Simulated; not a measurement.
# C6H4F2 (SMILES Fc1ccc(F)cc1): B3LYP/6-31G(d) (spherical functions)

What is the energy change on altering one bond length of C6H4F2 at B3LYP/6-31G* (spherical functions)? 

The results are computed with an electronic-structure code.

37 further runs of the same task are left out: 37 set aside as unsound or not needed. Runs told in other sessions of the task aren't counted.

**1. The system as given**

C6H4F2 has 12 atoms, charge 0, and is taken as a singlet. SMILES: `Fc1ccc(F)cc1`. The coordinates come from a PBE0-D4/def2-TZVP relaxation.

Bond lengths: F1–C2 1.339 Å, C2–C3 1.381 Å, C3–C4 1.386 Å, C4–C5 1.381 Å, C5–F6 1.339 Å, C5–C7 1.381 Å, C2–C8 1.381 Å, C7–C8 1.386 Å, C3–H9 1.083 Å, C4–H10 1.083 Å, C7–H11 1.083 Å, C8–H12 1.083 Å. Some angles: F1–C2–C3 119.0°, F1–C2–C8 119.0°, C3–C2–C8 122.1°, C2–C3–C4 119.0°, C3–C4–C5 119.0°, C4–C5–F6 119.0°, C4–C5–C7 122.1°, F6–C5–C7 119.0°, C5–C7–C8 119.0°, C2–C8–C7 119.0°.

**2. The energy at B3LYP/6-31G(d) (spherical functions)**

input.yaml

```yaml
crystal:
  periodic: [false, false, false]
  atoms:
    - {symbol: F, position_ang: [0.818160, -1.507030, 2.087620]}
    - {symbol: C, position_ang: [0.412470, -0.759890, 1.052710]}
    - {symbol: C, position_ang: [0.723110, 0.585830, 1.036590]}
    - {symbol: C, position_ang: [0.303270, 1.359200, -0.034740]}
    - {symbol: C, position_ang: [-0.412610, 0.759910, -1.052630]}
    - {symbol: F, position_ang: [-0.818110, 1.507050, -2.087630]}
    - {symbol: C, position_ang: [-0.723140, -0.585820, -1.036580]}
    - {symbol: C, position_ang: [-0.303280, -1.359200, 0.034760]}
    - {symbol: H, position_ang: [1.286400, 1.016540, 1.854700]}
    - {symbol: H, position_ang: [0.525830, 2.417480, -0.085970]}
    - {symbol: H, position_ang: [-1.286320, -1.016580, -1.854740]}
    - {symbol: H, position_ang: [-0.525770, -2.417490, 0.085910]}
basis:
  gaussian: {orbitals: 6-31G_st_-spherical.json}
hamiltonian: {xc: {name: B3LYP}}
accuracy: high
output: {orbitals: {seedname: orbitals}}
```

The basis set 6-31G* is read from a file made from the Basis Set Exchange's data (not shown).

Run with:

```console
$ dft run input.yaml --threads 1 --pin off --max-ram 3480MiB --events-out events.jsonl --progress --plain --runs-dir runs
```

Standard output:

```text
Warning: RAYON_NUM_THREADS=1 ignored (pool sized by the plan → 1); use --threads N
Functional definition: B3LYP
  name "B3LYP"
  parameter a0 = 0.2
  parameter ax = 0.72
  parameter ac = 0.81
  exchange = (1 - a0 - ax)*slater_x + ax*b88_x + a0*exact_x
  correlation = (1 - ac)*vwn_rpa_c + ac*lyp_c
2917 factors; integrals over basis functions are off by at most 7.9e-9 eV
mean field evaluation 1: about -11714.3985 eV, gradient 4.8e1 eV
mean field evaluation 2: about -11714.2248 eV, gradient 4.9e1 eV
mean field evaluation 4: about -11719.8332 eV, gradient 2.2e0 eV
mean field evaluation 8: about -11720.1325 eV, gradient 1.8e-1 eV
mean field evaluation 16: about -11720.1326 eV, gradient 5.8e-5 eV
mean field -11720.13255036 eV, -430.7069270344 hartree, gradient 2.2e-8 eV, S^2 0.000000; 0 other end points of the search recorded, 0 dependent functions left out
reference -11720.13258295 eV, -430.7069282322 hartree; 29, 29 occupied and 91, 91 virtual orbitals, 2917 factors
Total energy: -11720.13258295 eV, -430.7069282322 hartree
```

Run time: 15 s. Hardware: 1 thread of Arm Neoverse V2, shared host; peak memory 0.53 GiB.

**3. The distorted shape**

in.yaml

```yaml
crystal:
  periodic: [false, false, false]
  atoms:
    - {symbol: F, position_ang: [0.879000, -1.619076, 2.242822]}
    - {symbol: C, position_ang: [0.412470, -0.759890, 1.052710]}
    - {symbol: C, position_ang: [0.723110, 0.585830, 1.036590]}
    - {symbol: C, position_ang: [0.303270, 1.359200, -0.034740]}
    - {symbol: C, position_ang: [-0.412610, 0.759910, -1.052630]}
    - {symbol: F, position_ang: [-0.818110, 1.507050, -2.087630]}
    - {symbol: C, position_ang: [-0.723140, -0.585820, -1.036580]}
    - {symbol: C, position_ang: [-0.303280, -1.359200, 0.034760]}
    - {symbol: H, position_ang: [1.286400, 1.016540, 1.854700]}
    - {symbol: H, position_ang: [0.525830, 2.417480, -0.085970]}
    - {symbol: H, position_ang: [-1.286320, -1.016580, -1.854740]}
    - {symbol: H, position_ang: [-0.525770, -2.417490, 0.085910]}
basis:
  gaussian: {orbitals: 6-31G_st_-spherical.json}
output: {orbitals: {seedname: orbitals}}
hamiltonian: {xc: {name: B3LYP}}
accuracy: high
```

The basis set 6-31G* is read from a file made from the Basis Set Exchange's data (not shown).

Run with:

```console
$ dft run in.yaml --threads 1 --pin off --max-ram 3480MiB --events-out events.jsonl --progress --plain --runs-dir runs
```

Standard output:

```text
Warning: RAYON_NUM_THREADS=1 ignored (pool sized by the plan → 1); use --threads N
Functional definition: B3LYP
  name "B3LYP"
  parameter a0 = 0.2
  parameter ax = 0.72
  parameter ac = 0.81
  exchange = (1 - a0 - ax)*slater_x + ax*b88_x + a0*exact_x
  correlation = (1 - ac)*vwn_rpa_c + ac*lyp_c
2907 factors; integrals over basis functions are off by at most 7.3e-9 eV
mean field evaluation 1: about -11714.1724 eV, gradient 4.8e1 eV
mean field evaluation 2: about -11713.9257 eV, gradient 4.9e1 eV
mean field evaluation 4: about -11719.3411 eV, gradient 2.2e0 eV
mean field evaluation 8: about -11719.6317 eV, gradient 6.6e-1 eV
mean field evaluation 16: about -11719.6326 eV, gradient 6.0e-5 eV
mean field -11719.63256166 eV, -430.6885527889 hartree, gradient 6.0e-8 eV, S^2 0.000000; 0 other end points of the search recorded, 0 dependent functions left out
reference -11719.63259542 eV, -430.6885540294 hartree; 29, 29 occupied and 91, 91 virtual orbitals, 2907 factors
Total energy: -11719.63259542 eV, -430.6885540294 hartree
```

It took 14 s on 1 thread of Arm Neoverse V2, shared host; peak memory 0.53 GiB.

**4. Summary of results**

Level: B3LYP/6-31G* (spherical functions).

| quantity | value |
| --- | --- |
| first shape: total energy | -430.70693 Eh |
| first shape: HOMO energy | -6.54 eV |
| first shape: LUMO energy | -0.50 eV |
| first shape: HOMO–LUMO gap | 6.04 eV |
| distorted shape: total energy | -430.68855 Eh |
| distorted shape: HOMO energy | -6.91 eV |
| distorted shape: LUMO energy | -0.69 eV |
| distorted shape: HOMO–LUMO gap | 6.22 eV |
| energy change with the F1–C2 bond stretched from 1.339 to 1.540 Å | 0.500 eV |

**Reading.** With the F1–C2 bond stretched from 1.339 to 1.540 Å the energy rises by 0.50 eV (11.5 kcal/mol). The first shape isn't relaxed at this level, so the change isn't measured from a minimum.
